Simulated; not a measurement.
# C2H2O (ethenone) at CCSD/aug-cc-pVDZ

Aim: the electronic atomisation energy of C2H2O (ethenone) at CCSD/aug-cc-pVDZ, from 4 runs. 

Program for the calculation: unnamed code.

58 further runs of the same task are left out: 58 set aside as unsound or not needed.

## (1) The structure to begin with

The species is C2H2O (5 atoms), meant as a singlet with charge 0. As SMILES, `C=C=O`. Geometry: relaxed at PBE0-D4/def2-TZVP.

Bond lengths: C1–C2 1.307 Å, C2–O3 1.156 Å, C1–H4 1.080 Å, C1–H5 1.080 Å. Angles: C1–C2–O3 180.0°, C2–C1–H4 119.5°, C2–C1–H5 119.5°, H4–C1–H5 121.1°.

## (2) The energy at CCSD/aug-cc-pVDZ

input.yaml

```yaml
crystal:
  periodic: [false, false, false]
  atoms:
    - {symbol: C, position_ang: [-0.361800, 0.279000, -0.270700]}
    - {symbol: C, position_ang: [0.535300, -0.429800, 0.362500]}
    - {symbol: O, position_ang: [1.329000, -1.057000, 0.922700]}
    - {symbol: H, position_ang: [-1.204100, -0.217300, -0.729100]}
    - {symbol: H, position_ang: [-0.248500, 1.351400, -0.326800]}
basis:
  gaussian:
    orbitals: aug-cc-pVDZ
correlation:
  method: ccsd
  frozen_orbitals: {C: 1, H: 0, O: 1}
accuracy: high
scf:
  omitted_lower_state_checks: [cluster_reference, increment]
```

Run with:

```
$ dft run input.yaml --threads 1 --pin off --max-ram 3480MiB --events-out events.jsonl --progress --plain --runs-dir runs
```

Output (excerpt; [...] marks lines left out):

```text
Warning: RAYON_NUM_THREADS=1 ignored (pool sized by the plan → 1); use --threads N
Functional definition: HF
  name "HF"
[...]
1604 factors; integrals over basis functions are off by at most 2.8e-9 eV
[...]
mean field -4129.29281680 eV, -151.7487120821 hartree, gradient 2.8e-8 eV, S^2 0.000000; 0 other end points of the search recorded, 0 dependent functions left out
3 core orbitals not correlated: weight in the atoms' cores, before any rotation towards them, 1.000 or more for the frozen orbitals, at most 0.000 for the correlated occupied ones
reference -4129.29281680 eV, -151.7487120821 hartree; 8, 8 occupied and 76, 76 virtual orbitals, 1604 factors
second order -12.35634919 eV of doubles, -0.00000000 eV of singles
cycle   1  -12.27692761 eV  change    7.9e-2 eV  update   1.0e-1
[...]
cycle  21  -12.74646516 eV  change   1.7e-10 eV  update  8.5e-10
Total energy: -4142.03928195 eV, -152.2171360368 hartree
Checks for a lower state left out: cluster_reference, increment
```

Wall time 9 s (1 thread of Arm Neoverse V2, shared host); peak memory 0.53 GiB.

## (3) The C atom, same level

job.yaml

```yaml
crystal:
  periodic: [false, false, false]
  atoms:
    - {symbol: C, position_ang: [0.000000, 0.000000, 0.000000]}
basis:
  gaussian:
    orbitals: aug-cc-pVDZ
total_charge: 0
magnetization:
  spin_polarized: true
  initial_magnetization: 2
correlation:
  method: ccsd
  frozen_orbitals: {C: 1}
accuracy: high
scf:
  omitted_lower_state_checks: [cluster_reference, increment]
```

Run with:

```
$ dft run job.yaml --threads 1 --pin off --max-ram 3480MiB --events-out events.jsonl --progress --plain --runs-dir runs
```

Output (excerpt; [...] marks lines left out):

```text
Warning: RAYON_NUM_THREADS=1 ignored (pool sized by the plan → 1); use --threads N
Functional definition: HF
  name "HF"
[...]
195 factors; integrals over basis functions are off by at most 2.5e-9 eV
[...]
mean field -1025.53628302 eV, -37.6877632674 hartree, gradient 9.5e-8 eV, S^2 2.009646; 3 other end points of the search recorded, 0 dependent functions left out
1 core orbitals not correlated: weight in the atoms' cores, before any rotation towards them, 1.000 or more for the frozen orbitals, at most 0.000 for the correlated occupied ones
reference -1025.53628302 eV, -37.6877632674 hartree; 3, 1 occupied and 19, 21 virtual orbitals, 195 factors
second order -1.46128833 eV of doubles, -0.00000000 eV of singles
cycle   1  -1.85195713 eV  change   -3.9e-1 eV  update   5.0e-2
[...]
cycle  17  -2.06374882 eV  change  -2.2e-10 eV  update  2.4e-10
Total energy: -1027.60003184 eV, -37.7636046378 hartree
Checks for a lower state left out: cluster_reference, increment
```

It took 0.22 s on 1 thread of Arm Neoverse V2, shared host.

## (4) The H atom: a single-point energy at UHF/aug-cc-pVDZ

in.yaml

```yaml
crystal:
  periodic: [false, false, false]
  atoms:
    - symbol: H
      position_ang: [0.000000, 0.000000, 0.000000]
basis:
  gaussian: {orbitals: aug-cc-pVDZ}
total_charge: 0
magnetization: {spin_polarized: true, initial_magnetization: 1}
hamiltonian: {xc: hf}
accuracy: high
```

Run the same way, it converges to -0.49933 Eh (log not shown).

## (5) The O atom

run.yaml

```yaml
basis:
  gaussian: {orbitals: aug-cc-pVDZ}
crystal:
  periodic: [false, false, false]
  atoms:
    - {symbol: O, position_ang: [0.000000, 0.000000, 0.000000]}
magnetization: {spin_polarized: true, initial_magnetization: 2}
scf: {omitted_lower_state_checks: [cluster_reference, increment]}
accuracy: high
correlation: {method: ccsd, frozen_orbitals: {O: 1}}
```

Run with:

```
$ dft run run.yaml --threads 1 --pin off --max-ram 3480MiB --events-out events.jsonl --progress --plain --runs-dir runs
```

Output (excerpt; [...] marks lines left out):

```text
Warning: RAYON_NUM_THREADS=1 ignored (pool sized by the plan → 1); use --threads N
Functional definition: HF
  name "HF"
[...]
200 factors; integrals over basis functions are off by at most 2.1e-9 eV
[...]
mean field -2035.31919302 eV, -74.7966007544 hartree, gradient 2.3e-8 eV, S^2 2.008420; 3 other end points of the search recorded, 0 dependent functions left out
1 core orbitals not correlated: weight in the atoms' cores, before any rotation towards them, 1.000 or more for the frozen orbitals, at most 0.000 for the correlated occupied ones
reference -2035.31919302 eV, -74.7966007544 hartree; 4, 2 occupied and 18, 20 virtual orbitals, 200 factors
second order -3.00321808 eV of doubles, -0.00000000 eV of singles
cycle   1  -3.35173034 eV  change   -3.5e-1 eV  update   3.4e-2
[...]
cycle  19  -3.46240067 eV  change   2.3e-10 eV  update  3.0e-10
Total energy: -2038.78159368 eV, -74.9238416320 hartree
Checks for a lower state left out: cluster_reference, increment
```

Wall time 0.26 s (1 thread of Arm Neoverse V2, shared host).

## (6) Summary of results

Level: CCSD/aug-cc-pVDZ, 3 core orbitals frozen.

```
                                             quantity          value
                               molecule: total energy  -152.21714 Eh
molecule: correlation energy (3 core orbitals frozen)     -468.4 mEh
                              molecule: T1 diagnostic          0.017
                                 C atom: total energy   -37.76360 Eh
   C atom: correlation energy (1 core orbital frozen)      -75.8 mEh
            C atom: ⟨S²⟩ of the reference determinant          2.010
                                C atom: T1 diagnostic          0.010
                                 H atom: total energy    -0.49933 Eh
                                         H atom: ⟨S²⟩          0.750
                                 O atom: total energy   -74.92384 Eh
   O atom: correlation energy (1 core orbital frozen)     -127.2 mEh
            O atom: ⟨S²⟩ of the reference determinant          2.008
                                O atom: T1 diagnostic          0.010
                        electronic atomisation energy      20.882 eV
```

**Reading.** Taking the molecule apart into free atoms costs 20.88 eV (482 kcal/mol), before zero-point energy and without spin-orbit coupling.
